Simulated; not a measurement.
# BaHfAg: one candidate of a structure search, part 2 of 2

The task: take a trial cell of BaHfAg to zero force and stress.

DFT PBE, scalar-relativistic, plane waves, PAW. The steps go on from the part before.

**4. Final relaxation**

The end of the coarse run is made exact in the group found at a tolerance of 0.06 Å and reduced to its primitive cell.

input.yaml

```yaml
crystal:
  lattice:
    - [4.2600678627, 0.0, 0.0]
    - [0.0, 4.2600678627, 0.0]
    - [0.0, 0.0, 6.4690214238]
  atoms:
    - { symbol: Ba, position: [0.5, 0.5, 0.0] }
    - { symbol: Hf, position: [0.5, 0.5, 0.5] }
    - { symbol: Ag, position: [0.0, 0.0, 0.0] }
basis:
  ecutwfc: 420
kpoints:
  mp_grid: { grid: [12, 12, 8] }
hamiltonian:
  xc: pbe
scf:
  occupations: { method: gaussian, width: 0.1 }
output:
  forces: true
  stress: true
  eigenvalues: true
  write_density: true
  write_potential: true
  elf: true
  volumetric_format: npy
relax:
  adjacent_minimum: "off"
  f_tol: 0.01
  max_steps: 80
  cell: { stress_tol: 0.05 }
```

Command:

```bash
dft run input.yaml --threads 1 --pin off --max-ram 2048MiB --backend cpu --events-out ev --progress --plain --runs-dir out
```

Log (excerpt; [...] marks lines left out):

```text
Warning: RAYON_NUM_THREADS=1 ignored (pool sized by the plan → 1); use --threads N
[...]
Pseudopotentials: kind: paw
Pseudopotential: Ba, paw, valence charge 10, recommended cutoff 420 eV (normal), Ba.paw
Pseudopotential: Hf, paw, valence charge 26, recommended cutoff 420 eV (normal), Hf.paw
Pseudopotential: Ag, paw, valence charge 19, recommended cutoff 420 eV (normal), Ag.paw
Functional definition: PBE
[...]
Crystal: 3 atoms, lattice volume = 117.401 Å³
Basis set: ecut = 420 eV, 2261 PW (Γ), exchange–correlation on 60×60×90 points (8 copies of the dense FFT grid, shifted against one another)
Bands: 33, of which v1, the nominal top of the filled ones, is band 28 counted from 1 (27 counted from 0)
Symmetry: 16 space group operations
Space group: P4/mmm (ITA 123), of the structure as read, at distance tolerance 4.9e-5 Å
k-points: 140 of 1152
[...]
--- Forces (eV/Å), atoms counted from 1 ---
  atom   1  Ba     0.00000000     0.00000000     0.00000000
  atom   2  Hf     0.00000000    -0.00000000     0.00000000
  atom   3  Ag    -0.00000000     0.00000000     0.00000000
[...]
--- Stress (GPa, compression-positive) ---
        0.007255       0.000000       0.000000
        0.000000       0.007255       0.000000
        0.000000       0.000000       0.003147
  P = ⅓ Tr σ = 0.0059 GPa (0.059 kbar)
--- Band table (eV; the first three rows and the last of 140) ---
[...]
--- Relaxed structure (3 steps of the walk, 3 accepted, 1 SCFs on fresh bases) ---
  F+E_penalty+E_count = -29256.61336638 eV   max|allowed force component| = 8.940e-30 eV/Å   (the final SCF, on the basis selected at the relaxed cell)
  cell:  # Å, volume = 118.1342 Å³
    - [4.260754529207171, -2.3562913942298358e-35, 0.0]
    - [1.8326710844009834e-35, 4.260754529207171, 0.0]
    - [0.0, 0.0, 6.507327331454857]
  atoms:
    - { symbol: Ba, position: [0.5, 0.5, 0.0] }
    - { symbol: Hf, position: [0.5, 0.5, 0.5] }
    - { symbol: Ag, position: [-1.6280061476428876e-37, -4.598887422720022e-39, 0.0] }
```

Wall time 2.8 min (1 thread of Arm Neoverse V1, shared host); peak memory 0.69 GiB.

Relaxation path:

```csv
step,E - E(step 1) (eV/cell),largest force component (eV/Å),pressure (GPa),volume (Å³)
1,0.0000,0.0000,0.08,117.40
2,-0.0003,0.0000,0.06,117.61
3,-0.0005,0.0000,0.01,118.13
4,-0.0006,0.0000,0.01,118.13
```

Step 1 is the start. Step 4 repeats the geometry before it on a plane-wave basis chosen anew for that cell, so its energy need not be comparable with the rows above.

|  | before | after | change |
| --- | --- | --- | --- |
| a (Å) | 4.260 | 4.261 | 0.0 % |
| b (Å) | 4.260 | 4.261 | 0.0 % |
| c (Å) | 6.469 | 6.507 | +0.6 % |
| volume (Å³/atom) | 39.13 | 39.38 | +0.6 % |
| shortest distance (Å) | 3.012 | 3.013 | 0.0 % |
| space group (0.01 Å) | P4/mmm | P4/mmm | same |

The run keeps the 16 symmetry operations of the start, so it could not have lowered the symmetry.

Density in a lattice plane of the grid's cell (edges 4.26 and 6.51 Å, at 0.500 of the third edge), which holds Ba and Hf.

Ten even steps from '0' (0.04 e/Å³) to '9' (34.16 e/Å³):
```
0000000000000000
0000000000000000
0000000000000000
0000000000000000
0000000000000000
0000000000000000
0000000000000000
0000000111000000
0000002464200000
0000003797300000
0000002464200000
0000000111000000
0000000000000000
0000000000000000
0000000000000000
0000000000000000
0000000000000000
0000000000000000
0000000000000000
0000000000000000
```
Columns run along the first of these edges and rows up along the second, over one cell in 16 and 20 even steps from the bottom left corner. Atoms in the plane (fractional): Ba at (0.50, 0.00), Hf at (0.50, 0.50).

ELF in the same plane.

Ten even steps from '0' (0.04) to '9' (0.86):
```
0003898313898300
0001599989995100
0000258999852000
1100123454321001
2221122333221122
3333323333323333
5543212444212345
6642135787531246
6642268999862246
7642379999973246
6642268999862246
6642135787531246
5543212444212345
3333323333323333
2221122333221122
1100123454321001
0000258999852000
0001599989995100
0003898313898300
0004896000698400
```
Columns run along the first of these edges and rows up along the second, over one cell in 16 and 20 even steps from the bottom left corner. Atoms in the plane (fractional): Ba at (0.50, 0.00), Hf at (0.50, 0.50).

Both are smooth fields of the valence electrons: close to the nuclei they are not physical.

Outside the cores ELF peaks at 0.63 between the atoms, 2.1 Å from Hf.

**5. A further run, with the input changed**

input.yaml

```yaml
crystal:
  lattice:
    - [4.2607545292, 0.0, 0.0]
    - [0.0, 4.2607545292, 0.0]
    - [0.0, 0.0, 6.5073273315]
  atoms:
    - { symbol: ba, position: [0.5, 0.5, 0.0] }
    - { symbol: Hf, position: [0.5, 0.5, 0.5] }
    - { symbol: Ag, position: [0.0, 0.0, 0.0] }
basis:
  ecutwfc: 420
kpoints:
  mp_grid: { grid: [12, 12, 8] }
hamiltonian:
  xc: pbe
scf:
  occupations: { method: gaussian, width: 0.1 }
  max_iter: 60
output:
  forces: true
  eigenvalues: true
  stress: true
```

Command:

```bash
dft run input.yaml --threads 1 --pin off --max-ram 2048MiB --backend cpu --events-out ev --progress --plain --runs-dir out
```

Log:

```text
Error: YAML parse error: error: line 7 column 17: `ba` is not an element symbol (H … Og, case-exact)
 --> <input>:7:17
  |
5 |     - [0.0, 0.0, 6.5073273315]
6 |   atoms:
7 |     - { symbol: ba, position: [0.5, 0.5, 0.0] }
  |                 ^ `ba` is not an element symbol (H … Og, case-exact)
8 |     - { symbol: Hf, position: [0.5, 0.5, 0.5] }
9 |     - { symbol: Ag, position: [0.0, 0.0, 0.0] }
  |
```

Run time: 0.03 s. Hardware: 1 thread of Arm Neoverse V1, shared host; peak memory 0.02 GiB.

**6. Reading the log**

The program refused the input before any cycle. It says: «line 7 column 17: `ba` is not an element symbol (H … Og, case-exact)»

An atom's symbol is no element symbol as the program reads them.

The cure: write the element's symbol correctly.

**7. Summary of results**

This closing draws on all 2 parts. Changes of volume or cell count from the first structure of part 1.

| quantity | value |
| --- | --- |
| symmetry at the end (tolerance 0.05 Å) | space group P4/mmm (No. 123) |
| conventional cell | a = 4.261 Å, b = 4.261 Å, c = 6.507 Å, α = 90.00°, β = 90.00°, γ = 90.00° |
| volume | 39.38 Å³/atom |
| energy over the elements | +1.62 eV/atom |
| gap on the mesh | none (metal) |

The space group P4/mmm (No. 123) is kept, and the volume per atom grows by 72.0 % from the first guess. With a positive formation energy it can't be a ground state. No finished test with a distortion of lower symmetry is shown, so the end may be a saddle point. The runs treat Hf without spin-orbit coupling.
